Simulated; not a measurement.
# Br (diamond type): how the settings move a relaxation, part 2 of 2

Question: which choices in the input matter for Br (diamond type)?

Reference level DFT, PBEsol, PAW with the program's default frozen-core files, scalar-relativistic. Earlier steps stand in the parts before.

**4. Changed: mp_grid.grid [6, 6, 6], mixing.algorithm broyden, mixing.beta 0.3, preconditioner kerker_dos**

input.yaml

```yaml
crystal:
  lattice:
    - [0.0, 3.2316520351, 3.2316520351]
    - [3.2316520351, 0.0, 3.2316520351]
    - [3.2316520351, 3.2316520351, 0.0]
  atoms:
    - { symbol: Br, position: [-0.125, -0.125, -0.125] }
    - { symbol: Br, position: [0.125, 0.125, 0.125] }
kpoints:
  mp_grid: { grid: [6, 6, 6] }
scf:
  occupations: { method: fermi_dirac, width: 0.1 }
  mixing: { algorithm: broyden, beta: 0.3, preconditioner: kerker_dos }
hamiltonian:
  xc: pbesol
  pseudopotentials: { kind: paw }
output:
  forces: true
  stress: true
relax:
  f_tol: 0.005
  max_steps: 40
  cell: {}
```

Started as:

```console
dft run input.yaml --threads 1 --pin off --max-ram 2048MiB --backend cpu --events-out ev --progress --plain --runs-dir out
```

Log:

```text
The last accepted step is kept in <dir> (removed where the run ends without a failure and the disk answers)
Engine: dft
Pseudopotentials: kind: paw
Pseudopotential: Br, paw, valence charge 7, recommended cutoff 420 eV (normal)
Functional definition: PBEsol
  exchange = pbesol_x
  correlation = pbesol_c
Crystal: 2 atoms, lattice volume = 67.500 Å³
Basis set: ecut = 420 eV, 1363 PW (Γ), exchange–correlation on 64×64×64 points (8 copies of the dense FFT grid, shifted against one another)
Bands: 11, of which v1, the nominal top of the filled ones, is band 7 counted from 1 (6 counted from 0)
Symmetry: 48 space group operations
Space group: Fd-3m (ITA 227), of the structure as read, at distance tolerance 4.1e-5 Å
k-points: 16 of 216
Non-local potential: Br, projectors of the file, l = 0: 2, l = 1: 2, l = 2: 2
PAW form: soft (Blöchl's): semilocal exchange-correlation on the pseudo side does not see the compensation charge
PAW frozen core: Br, regenerated for the run's functional, and the local potential with it (the file was generated under x = pbe(κ = 0.804, μ = 0.2195149727645171), c = pbe(β = 0.06672455060314922))
PAW one-centre angular grid: Br, 110 points (default); XC on 64 Gauss nodes
Initial density: superposition of atomic densities (neutral atoms: chi_scale 0, normalization atom), corrected by the library's trained network
Initial wavefunctions: pseudopotential atomic-orbital guess
Functional: x = pbesol(κ = 0.804, μ = 0.12345679012345678), c = pbesol(β = 0.046)
SCF iter   1: F=—  HF=-5471.511382 eV  |F-HF|=—  |Δ(HF+E_count)|=         —  Δρ=2.07e-3  dr2=3.36e-3  ethr=1.77e-3  ⟨swp⟩=7.4  Hψ=1263  notcnv=0
SCF iter   2: F=—  HF=-5471.511734 eV  |F-HF|=—  |Δ(HF+E_count)|=   3.52e-4  Δρ=1.74e-3  dr2=2.42e-3  ethr=2.40e-5  ⟨swp⟩=2.6  Hψ=414  notcnv=0  κ⁻¹=1.0e0(r=1)
SCF iter   3: F=—  HF=-5471.512884 eV  |F-HF|=—  |Δ(HF+E_count)|=   1.15e-3  Δρ=5.69e-4  dr2=3.02e-4  ethr=1.73e-5  ⟨swp⟩=2.3  Hψ=315  notcnv=0  κ⁻¹=8.3e-3(r=2)
SCF iter   4: F=—  HF=-5471.512984 eV  |F-HF|=—  |Δ(HF+E_count)|=   1.00e-4  Δρ=5.96e-4  dr2=2.63e-4  ethr=2.15e-6  ⟨swp⟩=1.0  Hψ=176  notcnv=0  κ⁻¹=3.8e-4(r=3)
SCF iter   5: F=—  HF=-5471.513455 eV  |F-HF|=—  |Δ(HF+E_count)|=   4.71e-4  Δρ=2.50e-4  dr2=2.49e-5  ethr=1.88e-6  ⟨swp⟩=2.0  Hψ=293  notcnv=0  κ⁻¹=3.7e-6(r=4)
SCF iter   6: F=—  HF=-5471.513480 eV  |F-HF|=—  |Δ(HF+E_count)|=   2.47e-5  Δρ=1.12e-4  dr2=4.11e-6  ethr=1.78e-7  ⟨swp⟩=2.0  Hψ=288  notcnv=0  κ⁻¹=1.5e-6(r=5)
SCF iter   7: F=—  HF=-5471.513502 eV  |F-HF|=—  |Δ(HF+E_count)|=   2.23e-5  Δρ=6.46e-5  dr2=6.15e-7  ethr=2.93e-8  ⟨swp⟩=2.0  Hψ=294  notcnv=0  κ⁻¹=1.5e-6(r=6)
SCF iter   8: F=—  HF=-5471.513497 eV  |F-HF|=—  |Δ(HF+E_count)|=   5.68e-6  Δρ=1.50e-5  dr2=1.03e-7  ethr=4.39e-9  ⟨swp⟩=2.1  Hψ=302  notcnv=0  κ⁻¹=2.8e-7(r=7)
SCF iter   9: F=-5471.513497 eV  HF=-5471.513497 eV  |F-HF|=1.40e-8  |Δ(HF+E_count)|=   9.24e-7  Δρ=8.20e-6  dr2=1.66e-8  ethr=7.14e-10  ⟨swp⟩=4.9  Hψ=654  notcnv=0
SCF 1 converged in 9 iterations: F = -5471.513497 eV  dr2 = 1.66e-8
relax step   1: F+E_penalty+E_count = -5471.51349744 eV  Δ(F+E_penalty+E_count) = +0.000e0 eV  max|allowed force component| = 1.503e-17 eV/Å  Δτ_max = 0.0000 Å  P = +4.880 GPa  Ω = 67.500 Å³  (9 SCF iters, dr2 threshold 1.00e-7 eV, accepted)
Crystal: 2 atoms, lattice volume = 77.861 Å³
Basis set: ecut = 420 eV, 1471 PW (Γ), exchange–correlation on 64×64×64 points (8 copies of the dense FFT grid, shifted against one another)
Initial density: handed on by an earlier stage of this run
Initial wavefunctions: those handed on with the density
iter 1 solved again at ethr=1.66e-5 eV; its pass at ethr=3.10e-3 eV (dr2=2.32e-3 eV) is discarded
SCF iter   1: F=—  HF=-5471.675533 eV  |F-HF|=—  |Δ(HF+E_count)|=         —  Δρ=1.57e-3  dr2=1.99e-3  ethr=1.66e-5  ⟨swp⟩=2.4  Hψ=1627  notcnv=0
SCF iter   2: F=—  HF=-5471.675166 eV  |F-HF|=—  |Δ(HF+E_count)|=   3.67e-4  Δρ=1.24e-3  dr2=1.31e-3  ethr=1.42e-5  ⟨swp⟩=1.0  Hψ=176  notcnv=0  κ⁻¹=1.0e0(r=1)
SCF iter   3: F=—  HF=-5471.674686 eV  |F-HF|=—  |Δ(HF+E_count)|=   4.80e-4  Δρ=3.18e-4  dr2=5.60e-5  ethr=9.36e-6  ⟨swp⟩=2.1  Hψ=291  notcnv=0  κ⁻¹=8.9e-5(r=2)
SCF iter   4: F=—  HF=-5471.674693 eV  |F-HF|=—  |Δ(HF+E_count)|=   6.15e-6  Δρ=1.12e-4  dr2=2.36e-5  ethr=4.00e-7  ⟨swp⟩=2.9  Hψ=293  notcnv=0  κ⁻¹=4.1e-6(r=3)
SCF iter   5: F=—  HF=-5471.674703 eV  |F-HF|=—  |Δ(HF+E_count)|=   1.07e-5  Δρ=2.08e-4  dr2=3.19e-5  ethr=1.68e-7  ⟨swp⟩=2.0  Hψ=296  notcnv=0  κ⁻¹=2.6e-6(r=4)
SCF iter   6: F=—  HF=-5471.674716 eV  |F-HF|=—  |Δ(HF+E_count)|=   1.32e-5  Δρ=6.47e-5  dr2=2.46e-6  ethr=1.68e-7  ⟨swp⟩=2.6  Hψ=285  notcnv=0  κ⁻¹=2.2e-6(r=5)
SCF iter   7: F=—  HF=-5471.674716 eV  |F-HF|=—  |Δ(HF+E_count)|=   3.22e-7  Δρ=2.93e-5  dr2=5.31e-7  ethr=1.76e-8  ⟨swp⟩=2.0  Hψ=296  notcnv=0  κ⁻¹=8.5e-7(r=6)
SCF iter   8: F=—  HF=-5471.674716 eV  |F-HF|=—  |Δ(HF+E_count)|=   2.14e-7  Δρ=2.45e-5  dr2=4.18e-7  ethr=1.43e-9  ⟨swp⟩=4.0  Hψ=605  notcnv=0  κ⁻¹=6.9e-7(r=7)
SCF iter   9: F=-5471.674717 eV  HF=-5471.674717 eV  |F-HF|=5.80e-8  |Δ(HF+E_count)|=   6.62e-7  Δρ=5.03e-6  dr2=1.22e-8  ethr=1.43e-9  ⟨swp⟩=3.0  Hψ=775  notcnv=0
SCF 2 converged in 9 iterations: F = -5471.674717 eV  dr2 = 1.22e-8
relax step   2: F+E_penalty+E_count = -5471.67471699 eV  Δ(F+E_penalty+E_count) = -1.612e-1 eV  max|allowed force component| = 3.701e-17 eV/Å  Δτ_max = 0.0000 Å  P = +0.653 GPa  Ω = 77.861 Å³  energy of the carried Pulay correction = -7.828e-4 eV  (9 SCF iters, dr2 threshold 2.00e-7 eV, accepted)
Crystal: 2 atoms, lattice volume = 79.750 Å³
iter 1 solved again at ethr=5.57e-7 eV; its pass at ethr=3.10e-3 eV (dr2=7.80e-5 eV) is discarded
SCF iter   1: F=—  HF=-5471.679376 eV  |F-HF|=—  |Δ(HF+E_count)|=         —  Δρ=2.04e-4  dr2=3.39e-5  ethr=5.57e-7  ⟨swp⟩=3.0  Hψ=1525  notcnv=0
SCF iter   2: F=—  HF=-5471.679369 eV  |F-HF|=—  |Δ(HF+E_count)|=   6.22e-6  Δρ=1.60e-4  dr2=2.23e-5  ethr=2.42e-7  ⟨swp⟩=1.0  Hψ=176  notcnv=0  κ⁻¹=1.0e0(r=1)
SCF iter   3: F=—  HF=-5471.679361 eV  |F-HF|=—  |Δ(HF+E_count)|=   8.19e-6  Δρ=4.39e-5  dr2=1.08e-6  ethr=1.59e-7  ⟨swp⟩=2.1  Hψ=292  notcnv=0  κ⁻¹=8.9e-5(r=2)
SCF iter   4: F=—  HF=-5471.679362 eV  |F-HF|=—  |Δ(HF+E_count)|=   3.25e-7  Δρ=2.03e-5  dr2=6.89e-7  ethr=1.43e-9  ⟨swp⟩=5.0  Hψ=707  notcnv=0  κ⁻¹=1.6e-5(r=3)
SCF iter   5: F=—  HF=-5471.679362 eV  |F-HF|=—  |Δ(HF+E_count)|=   5.76e-8  Δρ=2.06e-5  dr2=3.38e-7  ethr=4.92e-9  ⟨swp⟩=2.0  Hψ=294  notcnv=0  κ⁻¹=1.5e-5(r=4)
SCF iter   6: F=—  HF=-5471.679362 eV  |F-HF|=—  |Δ(HF+E_count)|=   5.28e-7  Δρ=1.01e-5  dr2=6.42e-8  ethr=1.43e-9  ⟨swp⟩=5.0  Hψ=659  notcnv=0  κ⁻¹=2.2e-6(r=5)
SCF iter   7: F=-5471.679362 eV  HF=-5471.679362 eV  |F-HF|=1.47e-8  |Δ(HF+E_count)|=   1.65e-7  Δρ=2.89e-6  dr2=5.80e-9  ethr=4.58e-10  ⟨swp⟩=4.8  Hψ=625  notcnv=0
SCF 3 converged in 7 iterations: F = -5471.679362 eV  dr2 = 5.80e-9
relax step   3: F+E_penalty+E_count = -5471.67936197 eV  Δ(F+E_penalty+E_count) = -4.645e-3 eV  max|allowed force component| = 4.626e-17 eV/Å  Δτ_max = 0.0000 Å  P = +0.168 GPa  Ω = 79.750 Å³  energy of the carried Pulay correction = -9.137e-4 eV  (7 SCF iters, dr2 threshold 2.00e-7 eV, accepted)
Crystal: 2 atoms, lattice volume = 80.443 Å³
Basis set: ecut = 420 eV, 1591 PW (Γ), exchange–correlation on 64×64×64 points (8 copies of the dense FFT grid, shifted against one another)
iter 1 solved again at ethr=4.89e-8 eV; its pass at ethr=3.10e-3 eV (dr2=6.84e-6 eV) is discarded
SCF iter   1: F=—  HF=-5471.679690 eV  |F-HF|=—  |Δ(HF+E_count)|=         —  Δρ=7.20e-5  dr2=4.33e-6  ethr=4.89e-8  ⟨swp⟩=3.0  Hψ=1451  notcnv=0
SCF iter   2: F=—  HF=-5471.679689 eV  |F-HF|=—  |Δ(HF+E_count)|=   8.01e-7  Δρ=5.61e-5  dr2=2.83e-6  ethr=3.09e-8  ⟨swp⟩=1.0  Hψ=176  notcnv=0  κ⁻¹=1.0e0(r=1)
SCF iter   3: F=—  HF=-5471.679688 eV  |F-HF|=—  |Δ(HF+E_count)|=   1.07e-6  Δρ=1.46e-5  dr2=1.36e-7  ethr=2.02e-8  ⟨swp⟩=2.1  Hψ=292  notcnv=0  κ⁻¹=1.2e-4(r=2)
SCF iter   4: F=-5471.679688 eV  HF=-5471.679688 eV  |F-HF|=1.05e-7  |Δ(HF+E_count)|=   2.42e-8  Δρ=5.25e-6  dr2=6.68e-8  ethr=5.05e-10  ⟨swp⟩=4.6  Hψ=621  notcnv=0
SCF 4 converged in 4 iterations: F = -5471.679688 eV  dr2 = 6.68e-8
relax step   4: F+E_penalty+E_count = -5471.67968825 eV  Δ(F+E_penalty+E_count) = -3.263e-4 eV  max|allowed force component| = 1.850e-17 eV/Å  Δτ_max = 0.0000 Å  P = +0.006 GPa  Ω = 80.443 Å³  energy of the carried Pulay correction = -9.608e-4 eV  (4 SCF iters, dr2 threshold 7.07e-8 eV, accepted)
Basis set: ecut = 420 eV, 1591 PW (Γ), exchange–correlation on 72×72×72 points (8 copies of the dense FFT grid, shifted against one another)
Initial wavefunctions: pseudopotential atomic-orbital guess (no wavefunctions were taken with the density)
iter 1 solved again at ethr=5.35e-8 eV; its pass at ethr=3.10e-3 eV (dr2=7.49e-6 eV) is discarded
SCF iter   1: F=—  HF=-5471.680542 eV  |F-HF|=—  |Δ(HF+E_count)|=         —  Δρ=1.04e-4  dr2=1.18e-6  ethr=5.35e-8  ⟨swp⟩=4.4  Hψ=1910  notcnv=0
SCF iter   2: F=—  HF=-5471.680545 eV  |F-HF|=—  |Δ(HF+E_count)|=   3.58e-6  Δρ=7.74e-5  dr2=6.82e-7  ethr=8.46e-9  ⟨swp⟩=1.0  Hψ=176  notcnv=0  κ⁻¹=1.0e0(r=1)
SCF iter   3: F=—  HF=-5471.680548 eV  |F-HF|=—  |Δ(HF+E_count)|=   2.70e-6  Δρ=6.33e-6  dr2=3.00e-8  ethr=4.87e-9  ⟨swp⟩=2.0  Hψ=292  notcnv=0  κ⁻¹=8.6e-5(r=2)
SCF iter   4: F=—  HF=-5471.680548 eV  |F-HF|=—  |Δ(HF+E_count)|=   2.52e-8  Δρ=3.86e-6  dr2=2.21e-8  ethr=2.14e-10  ⟨swp⟩=1.0  Hψ=176  notcnv=0  κ⁻¹=8.2e-5(r=3)
SCF iter   5: F=—  HF=-5471.680548 eV  |F-HF|=—  |Δ(HF+E_count)|=   4.22e-8  Δρ=5.02e-6  dr2=4.59e-9  ethr=1.58e-10  ⟨swp⟩=2.2  Hψ=289  notcnv=0  κ⁻¹=2.2e-5(r=4)
SCF iter   6: F=—  HF=-5471.680548 eV  |F-HF|=—  |Δ(HF+E_count)|=   1.33e-8  Δρ=8.64e-7  dr2=4.74e-10  ethr=3.28e-11  ⟨swp⟩=2.0  Hψ=296  notcnv=0  κ⁻¹=1.6e-6(r=5)
SCF iter   7: F=—  HF=-5471.680548 eV  |F-HF|=—  |Δ(HF+E_count)|=  2.21e-10  Δρ=6.65e-7  dr2=2.95e-10  ethr=3.39e-12  ⟨swp⟩=1.8  Hψ=226  notcnv=0  κ⁻¹=8.4e-7(r=6)
SCF iter   8: F=—  HF=-5471.680548 eV  |F-HF|=—  |Δ(HF+E_count)|=  6.61e-10  Δρ=2.43e-7  dr2=3.41e-11  ethr=2.10e-12  ⟨swp⟩=2.0  Hψ=297  notcnv=0  κ⁻¹=5.4e-9(r=7)
SCF iter   9: F=-5471.680548 eV  HF=-5471.680548 eV  |F-HF|=4.55e-12  |Δ(HF+E_count)|=  2.18e-11  Δρ=4.19e-8  dr2=2.03e-12  ethr=1.00e-12  ⟨swp⟩=6.0  Hψ=856  notcnv=0
SCF 5 converged in 9 iterations: F = -5471.680548 eV  dr2 = 2.03e-12
relax step   5: F+E_penalty+E_count = -5471.68054827 eV  Δ(F+E_penalty+E_count) = -8.600e-4 eV  max|allowed force component| = 2.544e-17 eV/Å  Δτ_max = 0.0000 Å  P = +0.013 GPa  Ω = 80.443 Å³  stress off target by 1.33e-2 GPa  SCF on the basis re-selected at this cell (its energy is not comparable with the rows above)  (9 SCF iters)
basis re-selected at this cell: Δ(F+E_penalty+E_count) = -8.600e-4 eV, ΔP = +0.007 GPa vs the last step (what re-selecting the basis moved, of the pressure what is left beyond the Pulay correction that the steps carried, after the strain that the cell walked since its last selection, with what the two solves' SCF thresholds leave and, on support functions, any second-order correction that the steps lacked; it is no measure of the basis error at this ecutwfc). The dense FFT grid was sized anew with the basis: this SCF ran on 36×36×36 points, the steps before it on 32×32×32, so part of this shift can come from that change (see relax.cell in the input reference). This SCF's stress stands 1.33e-2 GPa from its target on what of the cell is left free (relax.cell.stress_tol is 5.00e-2 GPa) and its largest allowed force component is 2.54e-17 eV/Å (relax.f_tol is 5.00e-3 eV/Å): within both
SCF converged after 9 iterations
Stability not checked: this state was not tested for a lower state beside it, because the mixer in use, unlike msr1, does not test its closes by its own steps (another_mixer; see scf.mixing.algorithm and scf.lower_state_search)
Free energy (F): -5471.680548 eV
Harris-Foulkes:  -5471.680548 eV  (|F-HF|=4.55e-12)
Internal energy: -5471.542089 eV  (E = F + TS)
E sigma→0 (E₀):  -5471.611319 eV
Entropy (-TS):   -0.138459 eV (-69.230 meV/atom)
Fermi energy:    0.705862 eV
--- Per-component energies (eV) ---
  E_band       = -69.780420
  E_kinetic    = 262.400285
  E_local      = -543.928791  (includes V_loc(G=0)·N_el)
  E_nonlocal   = 140.943968
  E_hartree    = 148.387315
  E_xc         = -518.417091
  E_vxc        = -201.836788  (∫ρ·V_xc dr)
  E_paw        = -4406.448404  (= ΣΔE_a)
  E_vpaw       = -24.133698  (= ΣTr[D̂ρ^β])
  E_aug_tail   = 0.000000  (compensation charges beyond the density's cutoff)
  E_ewald      = -554.663912
  E_core_change = 0.184541  (= ΣΔE_core)
  E_smearing   = -0.138459  (= −TS)
  E_closure    = 0.000000  (closes the sum)
  Σ components = -5471.680548   (vs F -5471.680548, Δ=0.00e0)
--- Forces (eV/Å), atoms counted from 1 ---
  atom   1  Br    -0.00000000     0.00000000    -0.00000000
  atom   2  Br     0.00000000    -0.00000000     0.00000000
  max |Σ_I F_I| component: 1.85e-17 eV/Å
--- Stress (GPa, compression-positive) ---
        0.013290      -0.000000       0.000000
       -0.000000       0.013290      -0.000000
        0.000000      -0.000000       0.013290
  P = ⅓ Tr σ = 0.0133 GPa (0.133 kbar)
--- Relaxed structure (4 steps of the walk, 4 accepted, 1 SCFs on fresh bases) ---
  F+E_penalty+E_count = -5471.68054827 eV   max|allowed force component| = 2.544e-17 eV/Å   (the final SCF, on the basis selected at the relaxed cell)
  cell:  # Å, volume = 80.4426 Å³
    - [8.916901024579993e-34, 3.4262469946468093, 3.4262469946468093]
    - [3.4262469946468093, -6.1144464064874235e-34, 3.4262469946468093]
    - [3.4262469946468093, 3.4262469946468093, -1.7579033513489788e-33]
  atoms:
    - { symbol: Br, position: [-0.12499999999999999, -0.12499999999999999, -0.12499999999999999] }
    - { symbol: Br, position: [0.12499999999999999, 0.12499999999999999, 0.12499999999999999] }
```

It took 3.7 s on 1 thread of AMD EPYC 7R43 (Zen 3), shared host; peak memory 0.36 GiB.

Changing the k-point mesh and mixing leaves the energy as it was (-0.1 meV/atom). Cost: 38 SCF cycles against 22, 3.7 s against 11 s.

**5. All runs together**

This closing draws on all 2 parts.

| run | ending | energy change | pressure (GPa) | gap (eV) | force (eV/Å) | cycles | time |
| --- | --- | --- | --- | --- | --- | --- | --- |
| reference | converged | 0 | 0.0 | 0.00 | 0.00 | 22 | 11 s |
| 1: occupations.method tetrahedron_uncorrected, width left out | converged | +8.2 meV/atom (σ→0) | 0.0 | 0.00 | 0.00 | 21 | 8.8 s |
| 2: mp_grid.grid [6, 6, 6], mixing.algorithm broyden, mixing.beta 0.3, preconditioner kerker_dos | converged | -0.1 meV/atom | 0.0 | 0.00 | 0.00 | 38 | 3.7 s |

What this shows: Of the variants the dearest is «occupations.method tetrahedron_uncorrected, width left out» (8.8 s), the cheapest «mp_grid.grid [6, 6, 6], mixing.algorithm broyden, mixing.beta 0.3, preconditioner kerker_dos» (3.7 s), on a shared host.
